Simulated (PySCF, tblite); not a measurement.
# C₈H₉NS: Lewis adducts, NMR shifts

What do calculations give for the Lewis adducts, NMR shifts of C₈H₉NS (`CC(=S)Nc1ccccc1`)?

Computed with tblite 0.8.0 and PySCF 2.14.0 and routines of our own; the level stands in each step. Atoms count from 0.

## (1) The starting structure

19 atoms, charge 0, multiplicity 1; geometry from: start built from the parent or by distance geometry.

## (2) Relaxing the molecule with GFN2-xTB

What the job is given:

```
{"job": {"kind": "relax", "xc": "GFN2-xTB", "basis": "xTB"}, "charge": 0, "multiplicity": 1}
C      2.469800     1.231500    -0.611500
C      2.392000    -0.223000    -0.313100
S      3.844400    -1.132800    -0.246400
N      1.241500    -0.887200    -0.066900
C     -0.102700    -0.505700     0.109800
C     -0.560700     0.812500     0.181600
C     -1.914000     1.098500     0.330600
C     -2.831100     0.066900     0.415500
C     -2.397900    -1.266800     0.334300
C     -1.054500    -1.538200     0.190700
H      2.288000     1.811900     0.301800
H      1.688000     1.485500    -1.353000
H      3.412800     1.533600    -1.003900
H      1.412500    -1.902300     0.043700
H      0.111700     1.679600     0.179400
H     -2.255800     2.126700     0.434700
H     -3.898900     0.285100     0.531900
H     -3.127100    -2.086500     0.390200
H     -0.737700    -2.570800     0.135700
```

The run is started by

```sh
OMP_NUM_THREADS=1 python redox_run.py task.json out
```

This one command runs all jobs of the session in turn.

What it wrote:

```text
step      E/eV     max force
  0    -758.36654    1.934
  1    -758.47903    0.625
  2    -758.49686    0.450
  3    -758.51187    0.424
  4    -758.52187    0.174
  5    -758.52511    0.125
  6    -758.52762    0.125
  7    -758.53009    0.133
  8    -758.53218    0.107
  9    -758.53326    0.067
 10    -758.53387    0.053
 11    -758.53432    0.054
 12    -758.53462    0.041
 13    -758.53480    0.028
 14    -758.53494    0.032
 15    -758.53512    0.046
 16    -758.53536    0.049
 17    -758.53560    0.036
 18    -758.53584    0.041
 19    -758.53610    0.049
 20    -758.53642    0.050
 21    -758.53673    0.042
 22    -758.53696    0.031
 23    -758.53708    0.026
 24    -758.53716    0.021
 25    -758.53722    0.018
 26    -758.53728    0.016
 27    -758.53732    0.015
 28    -758.53737    0.015
 29    -758.53741    0.016
 30    -758.53746    0.017
 31    -758.53751    0.023
 32    -758.53757    0.024
 33    -758.53765    0.021
 34    -758.53773    0.024
 35    -758.53780    0.022
 36    -758.53785    0.019
 37    -758.53789    0.015
 38    -758.53793    0.015
 39    -758.53798    0.016
 40    -758.53803    0.016
 41    -758.53809    0.018
 42    -758.53815    0.016
 43    -758.53822    0.017
 44    -758.53829    0.020
 45    -758.53838    0.021
 46    -758.53847    0.024
 47    -758.53857    0.026
 48    -758.53868    0.021
 49    -758.53880    0.028
 50    -758.53892    0.029
 51    -758.53903    0.026
 52    -758.53914    0.028
 53    -758.53928    0.028
 54    -758.53945    0.035
 55    -758.53963    0.031
 56    -758.53976    0.027
 57    -758.53986    0.028
 58    -758.53997    0.024
 59    -758.54009    0.028
 60    -758.54021    0.024
 61    -758.54033    0.025
 62    -758.54048    0.031
 63    -758.54066    0.034
 64    -758.54087    0.040
 65    -758.54116    0.044
 66    -758.54161    0.054
 67    -758.54215    0.065
 68    -758.54162    0.131
 69    -758.54290    0.047
 70    -758.54315    0.034
 71    -758.54341    0.031
 72    -758.54351    0.028
 73    -758.54379    0.037
 74    -758.54399    0.039
 75    -758.54429    0.039
 76    -758.54470    0.055
 77    -758.54532    0.058
 78    -758.54593    0.046
 79    -758.54637    0.050
 80    -758.54667    0.076
 81    -758.54721    0.061
 82    -758.54778    0.050
 83    -758.54854    0.030
 84    -758.54876    0.031
 85    -758.54904    0.038
 86    -758.54922    0.037
 87    -758.54942    0.031
 88    -758.54959    0.021
 89    -758.54976    0.029
 90    -758.54989    0.030
 91    -758.55000    0.028
 92    -758.55014    0.023
 93    -758.55028    0.025
 94    -758.55039    0.021
 95    -758.55044    0.014
 96    -758.55048    0.013
 97    -758.55051    0.013
 98    -758.55056    0.014
 99    -758.55062    0.020
100    -758.55068    0.023
101    -758.55073    0.020
102    -758.55077    0.017
103    -758.55081    0.015
104    -758.55087    0.015
105    -758.55092    0.014
106    -758.55096    0.014
107    -758.55100    0.017
108    -758.55105    0.018
109    -758.55110    0.016
110    -758.55114    0.017
111    -758.55117    0.014
112    -758.55119    0.010
113    -758.55121    0.008
```

Along the way: (not every step is listed)

```
step  energy from step 0 (eV)  largest force (eV/Å)
   0                   0.0000                1.9337
   1                  -0.1125                0.6251
   2                  -0.1303                0.4496
   3                  -0.1453                0.4242
   4                  -0.1553                0.1740
   5                  -0.1586                0.1251
   6                  -0.1611                0.1247
   7                  -0.1635                0.1331
   8                  -0.1656                0.1072
  18                  -0.1693                0.0414
  28                  -0.1708                0.0152
  38                  -0.1714                0.0150
  48                  -0.1721                0.0215
  58                  -0.1734                0.0235
  68                  -0.1751                0.1314
  78                  -0.1794                0.0462
  88                  -0.1830                0.0212
  98                  -0.1840                0.0144
 108                  -0.1845                0.0183
 109                  -0.1846                0.0162
 110                  -0.1846                0.0170
 111                  -0.1846                0.0136
 112                  -0.1847                0.0102
 113                  -0.1847                0.0085
```

Close pairs (by a distance rule), those that changed most:

```
  bond  before (Å)  after (Å)  change (Å)
 C1–S2       1.715      1.646      -0.070
C0–H12       1.065      1.088      +0.022
C5–H14       1.097      1.077      -0.021
N3–H13       1.035      1.015      -0.020
C8–H17       1.099      1.080      -0.019
 C7–C8       1.405      1.386      -0.019
C0–H11       1.107      1.089      -0.018
C7–H16       1.096      1.079      -0.017
```

The next job starts from the end point, and lists it.

## (3) Vibrational analysis with GFN2-xTB

What the job is given:

```
{"job": {"kind": "ir", "xc": "GFN2-xTB", "basis": "xTB"}, "charge": 0, "multiplicity": 1}
C      2.294028     1.147151    -0.817260
C      2.387999    -0.210229    -0.205701
S      3.836190    -0.979384    -0.068070
N      1.282831    -0.861274     0.211576
C     -0.064573    -0.493911     0.239764
C     -0.498252     0.808455     0.474014
C     -1.852113     1.092042     0.501240
C     -2.788030     0.090395     0.312477
C     -2.361844    -1.212762     0.110503
C     -1.013196    -1.505269     0.077308
H      2.351185     1.917904    -0.048213
H      1.366936     1.268984    -1.374764
H      3.143230     1.287140    -1.482069
H      1.465742    -1.825070     0.472094
H      0.212305     1.593800     0.667507
H     -2.174910     2.106596     0.681287
H     -3.842070     0.320196     0.335990
H     -3.083668    -2.004729    -0.021842
H     -0.681396    -2.521534    -0.080765
```

What it wrote:

```text
mode    cm-1     km/mol
  1      43.3      2.40
  2      66.1      2.95
  3     136.3      2.10
  4     221.7      1.61
  5     248.6      2.84
  6     280.6      3.62
  7     315.1      0.80
  8     380.7      0.11
  9     419.9      2.66
 10     446.1      1.67
 11     477.3      4.60
 12     581.6      3.05
 13     595.8      2.39
 14     653.3     86.63
 15     658.1     17.82
 16     753.1     39.30
 17     791.9      4.78
 18     852.2      4.52
 19     868.2      0.08
 20     891.7      1.20
 21     925.7      0.47
 22     929.6      0.06
 23     981.5      1.46
 24     996.9      5.96
 25    1012.3     15.41
 26    1085.1      0.05
 27    1124.0      0.78
 28    1171.4     62.91
 29    1180.5      0.23
 30    1193.9      1.70
 31    1236.2      6.03
 32    1283.7     10.52
 33    1318.6      6.45
 34    1346.7     18.15
 35    1386.5     38.11
 36    1421.5    230.76
 37    1454.7    132.76
 38    1461.2     31.17
 39    1468.4     40.27
 40    1487.7    426.55
 41    1583.9      3.28
 42    1595.8     44.93
 43    2994.0      5.53
 44    3017.8      8.18
 45    3048.0      8.72
 46    3075.3     15.71
 47    3085.1      1.95
 48    3089.9     49.59
 49    3102.0     51.80
 50    3128.8     15.26
 51    3363.4     10.03
ZPE 390.170  H(298)-E 417.578  G(298)-E 299.415 kJ/mol  S 396.32 J/(mol K)
```

The strongest bands and the atoms that carry them (share of the mass-weighted mode):

```
cm⁻¹  km/mol                               atoms
 653    86.6                   H13 71 %, N3 14 %
1171    62.9                   C1 40 %, H13 26 %
1422   230.8           N3 15 %, C1 13 %, C8 12 %
1455   132.8                  H11 21 %, H10 12 %
1488   426.6                    N3 21 %, C4 17 %
1596    44.9  C8 23 %, C9 22 %, C6 22 %, C5 18 %
3090    49.6        H17 53 %, H15 22 %, H18 11 %
3102    51.8        H16 61 %, H17 18 %, H15 11 %
```

## (4) Optimising the geometry at PBE0-D3(BJ)/ma-def2-SVP

Settings changed since step 3:

```diff
@@ -1,2 +1,2 @@
-{"job": {"kind": "ir", "xc": "GFN2-xTB", "basis": "xTB"}, "charge": 0, "multiplicity": 1}
+{"job": {"xc": "PBE0", "basis": "ma-def2-SVP", "d3": "d3bj", "grid": 1, "kind": "geom"}, "charge": 0, "multiplicity": 1}
 C      2.294028     1.147151    -0.817260
```

What it wrote:

```text
step   0  E = -762.29274965  max force = 0.012394
step   1  E = -762.29479012  max force = 0.001673
step   2  E = -762.29488906  max force = 0.000324
step   3  E = -762.29498154  max force = 0.000942
step   4  E = -762.29501262  max force = 0.000512
step   5  E = -762.29501625  max force = 0.000096
optimisation converged
```

Wall time 2.7 min (1 thread of Arm Neoverse V1, shared host); peak memory 1.1 GiB.

Relaxation path:

```
step  energy from step 0 (eV)  largest force component (eV/Å)
   0                   0.0000                          0.6373
   1                  -0.0555                          0.0860
   2                  -0.0582                          0.0167
   3                  -0.0607                          0.0484
   4                  -0.0616                          0.0263
   5                  -0.0617                          0.0049
```

Close pairs (by a distance rule), those that changed most:

```
  bond  before (Å)  after (Å)  change (Å)
C5–H14       1.077      1.090      +0.014
C7–H16       1.079      1.092      +0.013
C8–H17       1.080      1.092      +0.013
C6–H15       1.080      1.092      +0.013
 C1–S2       1.646      1.658      +0.012
C9–H18       1.081      1.093      +0.012
 N3–C4       1.397      1.409      +0.012
 C8–C9       1.380      1.392      +0.011
```

The next job starts from the end point, and lists it.

```
                         at the end point                value
  point group (found at 0.08 Å tolerance)                   C1
rotational constants (GHz, main isotopes)  3.301, 0.578, 0.517
                        dipole moment (D)                 4.87
```

## (5) Single point (C₈H₉NS): wB97X-D3(BJ)/ma-def2-SVP

Geometry: PBE0-D3(BJ)/ma-def2-SVP.

What the job is given:

```
{"job": {"kind": "sp", "xc": "wB97X", "basis": "ma-def2-SVP", "d3": "d3bj", "grid": 2}, "charge": 0, "multiplicity": 1}
C      2.176168     0.981328    -1.055942
C      2.397322    -0.259697    -0.243339
S      3.909106    -0.911725    -0.049310
N      1.323236    -0.860767     0.318208
C     -0.033093    -0.479200     0.322802
C     -0.435847     0.831531     0.603428
C     -1.790668     1.155690     0.615079
C     -2.755617     0.178020     0.375954
C     -2.355847    -1.134645     0.124629
C     -1.003605    -1.462706     0.092019
H      2.231376     1.873386    -0.412502
H      1.197168     0.983997    -1.557653
H      2.979927     1.063845    -1.795903
H      1.546165    -1.748546     0.760924
H      0.308784     1.592608     0.837206
H     -2.093894     2.182371     0.832948
H     -3.816587     0.436078     0.393872
H     -3.102568    -1.910609    -0.058962
H     -0.688460    -2.486479    -0.124405
```

What it wrote:

```text
coarse grid: 16960 points
cycle   1  E = -762.8431201471  dE =  2.130e+00  |g| = 5.598e-01  |ddm| = 9.498e+00
cycle   2  E = -762.8364907168  dE =  6.629e-03  |g| = 6.687e-01  |ddm| = 4.192e+00
cycle   3  E = -762.9519317888  dE = -1.154e-01  |g| = 5.939e-02  |ddm| = 2.540e+00
cycle   4  E = -762.9530241328  dE = -1.092e-03  |g| = 3.223e-02  |ddm| = 3.312e-01
cycle   5  E = -762.9532790049  dE = -2.549e-04  |g| = 8.491e-03  |ddm| = 1.424e-01
cycle   6  E = -762.9533061116  dE = -2.711e-05  |g| = 3.465e-03  |ddm| = 5.211e-02
cycle   7  E = -762.9533125446  dE = -6.433e-06  |g| = 1.261e-03  |ddm| = 3.816e-02
final grid: 160752 points
cycle   8  E = -763.0291882186  dE = -2.710e-05  |g| = 3.226e-03  |ddm| = 1.237e-01
cycle   9  E = -763.0291894119  dE = -1.193e-06  |g| = 3.142e-03  |ddm| = 2.038e-02
cycle  10  E = -763.0291918747  dE = -2.463e-06  |g| = 4.433e-04  |ddm| = 1.056e-02
cycle  11  E = -763.0291919767  dE = -1.020e-07  |g| = 3.150e-04  |ddm| = 2.626e-03
cycle  12  E = -763.0291920236  dE = -4.696e-08  |g| = 8.106e-05  |ddm| = 2.093e-03
cycle  13  E = -763.0291920301  dE = -6.513e-09  |g| = 5.039e-05  |ddm| = 8.961e-04
converged SCF energy = -763.0291920301
```

It took 22 s on 1 thread of Arm Neoverse V1, shared host; peak memory 1.1 GiB.

[end of part 1 of 4]
